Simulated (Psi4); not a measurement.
**KOH (SMILES [OH][K]): CAM-B3LYP/def2-TZVPPD**

Aim: the vertical electron affinity of KOH at CAM-B3LYP/def2-TZVPPD, from 2 runs. 

Program for the calculation: Psi4 1.11.

3 further runs of the same task are left out: 3 set aside as unsound or not needed.

## 1. The structure to begin with

The species is KOH (3 atoms), meant as a singlet with charge 0. SMILES: `[OH][K]`. The shape is that of a PBE0-D4/def2-TZVP optimisation.

Bond lengths: O1–K2 2.210 Å, O1–H3 0.955 Å. Angles: K2–O1–H3 180.0°.

## 2. Energy and forces at CAM-B3LYP/def2-TZVPPD

Contents of job.inp:

```
memory 1.6 GB

molecule {
  O     -0.368800     0.046800    -0.196900
  K      1.559600    -0.315600     0.819400
  H     -1.201800     0.204000    -0.635700
  units angstrom
  symmetry c1
}

set {
  basis def2-TZVPPD
  puream true
  e_convergence 1e-09
  d_convergence 1e-08
  scf_type pk
  dft_radial_points 99
  dft_spherical_points 590
}

E, wfn = gradient("cam-b3lyp", return_wfn=True)
```

Launch:

```console
$ psi4 -i job.inp -o job.out -n 1
```

job.out:

```text
Psi4 1.11 release

gradient() will perform analytic gradient computation.

   => Loading Basis Set <=

    Name: DEF2-TZVPPD
    Role: ORBITAL
    Keyword: BASIS

         ---------------------------------------------------------
                                   SCF
                              RKS Reference
                        1 Threads,   1525 MiB Core
         ---------------------------------------------------------

  ==> Geometry <==

    Molecular point group: c1
    Full point group: C1

    Geometry (in Angstrom), charge = 0, multiplicity = 1:

       Center              X                  Y                   Z               Mass
    ------------   -----------------  -----------------  -----------------  -----------------
         O           -1.499114657981     0.258406629767    -0.000000000000    15.994914619570
         K            0.678502316504    -0.116973607374     0.000000000000    38.963706486400
         H           -2.439663704123     0.421237129984    -0.000000000000     1.007825032230

  Running in c1 symmetry.

  Rotational constants: A = 40145421.82270  B =      0.27339  C =      0.27339 [cm^-1]
  Rotational constants: A = 1203529468567.49731  B =   8195.93300  C =   8195.93294 [MHz]
  Nuclear repulsion =   44.012772891835006

  Charge       = 0
  Multiplicity = 1
  Electrons    = 28
  Nalpha       = 14
  Nbeta        = 14

  ==> Algorithm <==

  SCF Algorithm Type is PK.
  DIIS enabled.
  MOM disabled.
  Fractional occupation disabled.
  Guess Type is SAD.
  Energy threshold   = 1.00e-09
  Density threshold  = 1.00e-08
  Integral threshold = 1.00e-12

  ==> Primary Basis <==

  Basis Set: DEF2-TZVPPD
    Blend: DEF2-TZVPPD
    Number of shells: 35
    Number of basis functions: 93
    Number of Cartesian functions: 103
    Spherical Harmonics?: true
    Max angular momentum: 3

  ==> DFT Potential <==

   => LibXC <=

    Version 7.1.2

   => Composite Functional: CAM-B3LYP <=

    CAM-B3LYP Hyb-GGA Exchange-Correlation Functional

    Deriv               =              1
    GGA                 =           TRUE
    Meta                =          FALSE

    Exchange Hybrid     =           TRUE
    MP2 Hybrid          =          FALSE

   => Exchange Functionals <=

    0.3500         Becke 88 [omega = 0.3300]
    0.4600   Short-range recipe for B88 functional - erf [omega = 0.3300]

   => Exact (HF) Exchange <=

    0.4600            HF,LR [omega = 0.3300]
    0.1900               HF

   => Correlation Functionals <=

    0.1900   Vosko, Wilk & Nusair (VWN5)
    0.8100   Lee, Yang & Parr

   => LibXC Density Thresholds  <==

    XC_HYB_GGA_XC_CAM_B3LYP:  1.00E-14

   => Molecular Quadrature <=

    Radial Scheme          =       TREUTLER
    Pruning Scheme         =           NONE
    Nuclear Scheme         =       TREUTLER

    Blocking Scheme        =         OCTREE
    BS radius alpha        =              1
    Pruning alpha          =              1
    Radial Points          =             99
    Spherical Points       =            590
    Total Points           =         168166
    Total Blocks           =           1347
    Max Points             =            256
    Max Functions          =             93
    Weights Tolerance      =       1.00E-15

  ==> Integral Setup <==

  Using in-core PK algorithm.
   Calculation information:
      Number of atoms:                   3
      Number of AO shells:              35
      Number of primitives:             64
      Number of atomic orbitals:       103
      Number of basis functions:        93

      Integral cutoff                 1.00e-12
      Number of threads:                 1

  Performing in-core PK
  Using 28665018 doubles for integral storage.
  We computed 188668 shell quartets total.
  Whereas there are 198765 unique shell quartets.

  Computing range-separated integrals for PK
  We computed 188668 wK shell quartets total.
  Whereas there are 198765 wK unique shell quartets.

  ==> DiskJK: Disk-Based J/K Matrices <==

    J tasked:                  Yes
    K tasked:                  Yes
    wK tasked:                 Yes
    Omega:               3.300E-01
    Memory [MiB]:              762
    Schwarz Cutoff:          1E-12

  Cached 100.0% of DFT collocation blocks in 0.373 [GiB].

  Minimum eigenvalue in the overlap matrix is 3.1746038695E-04.
  Reciprocal condition number of the overlap matrix is 5.3400136146E-05.
    Using symmetric orthogonalization.

  ==> Pre-Iterations <==

  SCF Guess: Superposition of Atomic Densities via on-the-fly atomic UHF (no occupation information).

   -------------------------
    Irrep   Nso     Nmo
   -------------------------
     A         93      93
   -------------------------
    Total      93      93
   -------------------------

  ==> Iterations <==

                        Total Energy        Delta E     RMS |[F,P]|

   @RKS iter SAD:  -675.13092954682327   -6.75131e+02   0.00000e+00
   @RKS iter   1:  -675.46779680606301   -3.36867e-01   1.00897e-02 ADIIS/DIIS
   @RKS iter   2:  -670.48975491409931    4.97804e+00   2.22310e-02 ADIIS/DIIS
   @RKS iter   3:  -675.75079927026502   -5.26104e+00   3.19773e-03 ADIIS/DIIS
   @RKS iter   4:  -675.80232824678001   -5.15290e-02   6.87727e-04 ADIIS/DIIS
   @RKS iter   5:  -675.80464804672783   -2.31980e-03   2.73022e-04 ADIIS/DIIS
   @RKS iter   6:  -675.80486459514304   -2.16548e-04   8.29207e-05 DIIS
   @RKS iter   7:  -675.80488264577207   -1.80506e-05   4.05119e-05 DIIS
   @RKS iter   8:  -675.80488746860283   -4.82283e-06   1.10437e-05 DIIS
   @RKS iter   9:  -675.80488786042486   -3.91822e-07   9.18300e-07 DIIS
   @RKS iter  10:  -675.80488786319984   -2.77498e-09   2.20720e-07 DIIS
   @RKS iter  11:  -675.80488786336366   -1.63823e-10   1.57240e-08 DIIS
   @RKS iter  12:  -675.80488786336537   -1.70530e-12   1.85700e-09 DIIS
  Energy and wave function converged.

  ==> Post-Iterations <==

   Electrons on quadrature grid:
      Ntotal   =   28.0000010203 ; deviation = 1.020e-06

    Orbital Energies [Eh]
    ---------------------

    Doubly Occupied:

       1A   -129.841869     2A    -19.039376     3A    -13.253668
       4A    -10.597338     5A    -10.597338     6A    -10.596350
       7A     -1.431794     8A     -0.893377     9A     -0.790839
      10A     -0.790839    11A     -0.777718    12A     -0.379200
      13A     -0.238916    14A     -0.238916

    Virtual:

      15A     -0.021937    16A      0.016976    17A      0.016976
      18A      0.025522    19A      0.053112    20A      0.085854
      21A      0.085854    22A      0.088951    23A      0.112587
      24A      0.112587    25A      0.115612    26A      0.149008
      27A      0.149008    28A      0.174302    29A      0.177905
      30A      0.177905    31A      0.291822    32A      0.298458
      33A      0.318551    34A      0.318551    35A      0.340048
      36A      0.340048    37A      0.368170    38A      0.369961
      39A      0.369961    40A      0.434610    41A      0.497110
      42A      0.497110    43A      0.556959    44A      0.583651
      45A      0.583651    46A      0.740474    47A      0.802871
      48A      0.802871    49A      0.864656    50A      0.864656
      51A      0.876452    52A      1.004031    53A      1.157041
      54A      1.212629    55A      1.212629    56A      1.262013
      57A      1.262013    58A      1.319512    59A      1.319513
      60A      1.330407    61A      1.475655    62A      1.727423
      63A      1.907200    64A      1.907201    65A      2.054041
      66A      2.054041    67A      2.363217    68A      2.932010
      69A      2.932010    70A      2.968164    71A      3.336770
      72A      3.426004    73A      3.426004    74A      3.606692
      75A      4.048647    76A      4.048647    77A      4.251000
      78A      4.251001    79A      4.510668    80A      5.267133
      81A      5.370404    82A      5.370404    83A      5.641450
      84A      5.641454    85A      6.607775    86A      6.607822
      87A      6.684336    88A      6.684336    89A      6.884919
      90A      6.884919    91A      7.381416    92A      7.811406
      93A     43.819386

    Final Occupation by Irrep:
              A
    DOCC [    14 ]
    NA   [    14 ]
    NB   [    14 ]

  @RKS Final Energy:  -675.80488786336537

   => Energetics <=

    Nuclear Repulsion Energy =             44.0127728918350059
    One-Electron Energy =               -1018.3134762201976855
    Two-Electron Energy =                 330.8922046222247104
    DFT Exchange-Correlation Energy =     -32.3963891572272971
    Empirical Dispersion Energy =           0.0000000000000000
    VV10 Nonlocal Energy =                  0.0000000000000000
    Total Energy =                       -675.8048878633653658

Computation Completed

Properties will be evaluated at   0.000000,   0.000000,   0.000000 [a0]

Properties computed using the SCF density matrix

 Multipole Moments:

 ------------------------------------------------------------------------------------
     Multipole            Electronic (a.u.)      Nuclear  (a.u.)        Total (a.u.)
 ------------------------------------------------------------------------------------

 L = 1.  Multiply by 2.5417464519 to convert [e a0] to [Debye]
 Dipole X            :          5.7705261           -2.9121378            2.8583883
 Dipole Y            :         -0.9950572            0.5026513           -0.4924059
 Dipole Z            :         -0.0000000           -0.0000000           -0.0000000
 Magnitude           :                                                    2.9004909

 ------------------------------------------------------------------------------------

	total time  =         11 seconds =       0.18 minutes

         ------------------------------------------------------------
                                   SCF GRAD
         ------------------------------------------------------------

  ==> Geometry <==

    Molecular point group: c1
    Full point group: C1

    Geometry (in Angstrom), charge = 0, multiplicity = 1:

       Center              X                  Y                   Z               Mass
    ------------   -----------------  -----------------  -----------------  -----------------
         O           -1.499114657981     0.258406629767    -0.000000000000    15.994914619570
         K            0.678502316504    -0.116973607374     0.000000000000    38.963706486400
         H           -2.439663704123     0.421237129984    -0.000000000000     1.007825032230

  Nuclear repulsion =   44.012772891835006

  ==> Basis Set <==

  Basis Set: DEF2-TZVPPD
    Blend: DEF2-TZVPPD
    Number of shells: 35
    Number of basis functions: 93
    Number of Cartesian functions: 103
    Spherical Harmonics?: true
    Max angular momentum: 3

  ==> DirectJKGrad: Integral-Direct SCF Gradients <==

    Gradient:                    1
    J tasked:                  Yes
    K tasked:                  Yes
    wK tasked:                 Yes
    Omega:               3.300E-01
    Integrals threads:           1
    Schwarz Cutoff:          1E-12

  ==> DFT Potential <==

   => LibXC <=

    Version 7.1.2

   => Composite Functional: CAM-B3LYP <=

    CAM-B3LYP Hyb-GGA Exchange-Correlation Functional

    Deriv               =              1
    GGA                 =           TRUE
    Meta                =          FALSE

    Exchange Hybrid     =           TRUE
    MP2 Hybrid          =          FALSE

   => Exchange Functionals <=

    0.3500         Becke 88 [omega = 0.3300]
    0.4600   Short-range recipe for B88 functional - erf [omega = 0.3300]

   => Exact (HF) Exchange <=

    0.4600            HF,LR [omega = 0.3300]
    0.1900               HF

   => Correlation Functionals <=

    0.1900   Vosko, Wilk & Nusair (VWN5)
    0.8100   Lee, Yang & Parr

   => LibXC Density Thresholds  <==

    XC_HYB_GGA_XC_CAM_B3LYP:  1.00E-14

   => Molecular Quadrature <=

    Radial Scheme          =       TREUTLER
    Pruning Scheme         =           NONE
    Nuclear Scheme         =       TREUTLER

    Blocking Scheme        =         OCTREE
    BS radius alpha        =              1
    Pruning alpha          =              1
    Radial Points          =             99
    Spherical Points       =            590
    Total Points           =         168166
    Total Blocks           =           1347
    Max Points             =            256
    Max Functions          =             93
    Weights Tolerance      =       1.00E-15

  -Total Gradient:
     Atom            X                  Y                   Z
    ------   -----------------  -----------------  -----------------
       1        0.003969037589    -0.000693813177    -0.000000000040
       2       -0.003386826771     0.000586600195    -0.000000000161
       3       -0.000578881083     0.000106642499     0.000000000201

	total time  =          9 seconds =       0.15 minutes

    Psi4 run time: 0:00:19.89
```

Run time: 22 s. Hardware: 1 thread of Intel Xeon Platinum 8259CL at 2.50GHz (Skylake/Cascade Lake), shared host; peak memory 0.84 GiB.

(Continued in part 2 of 2.)
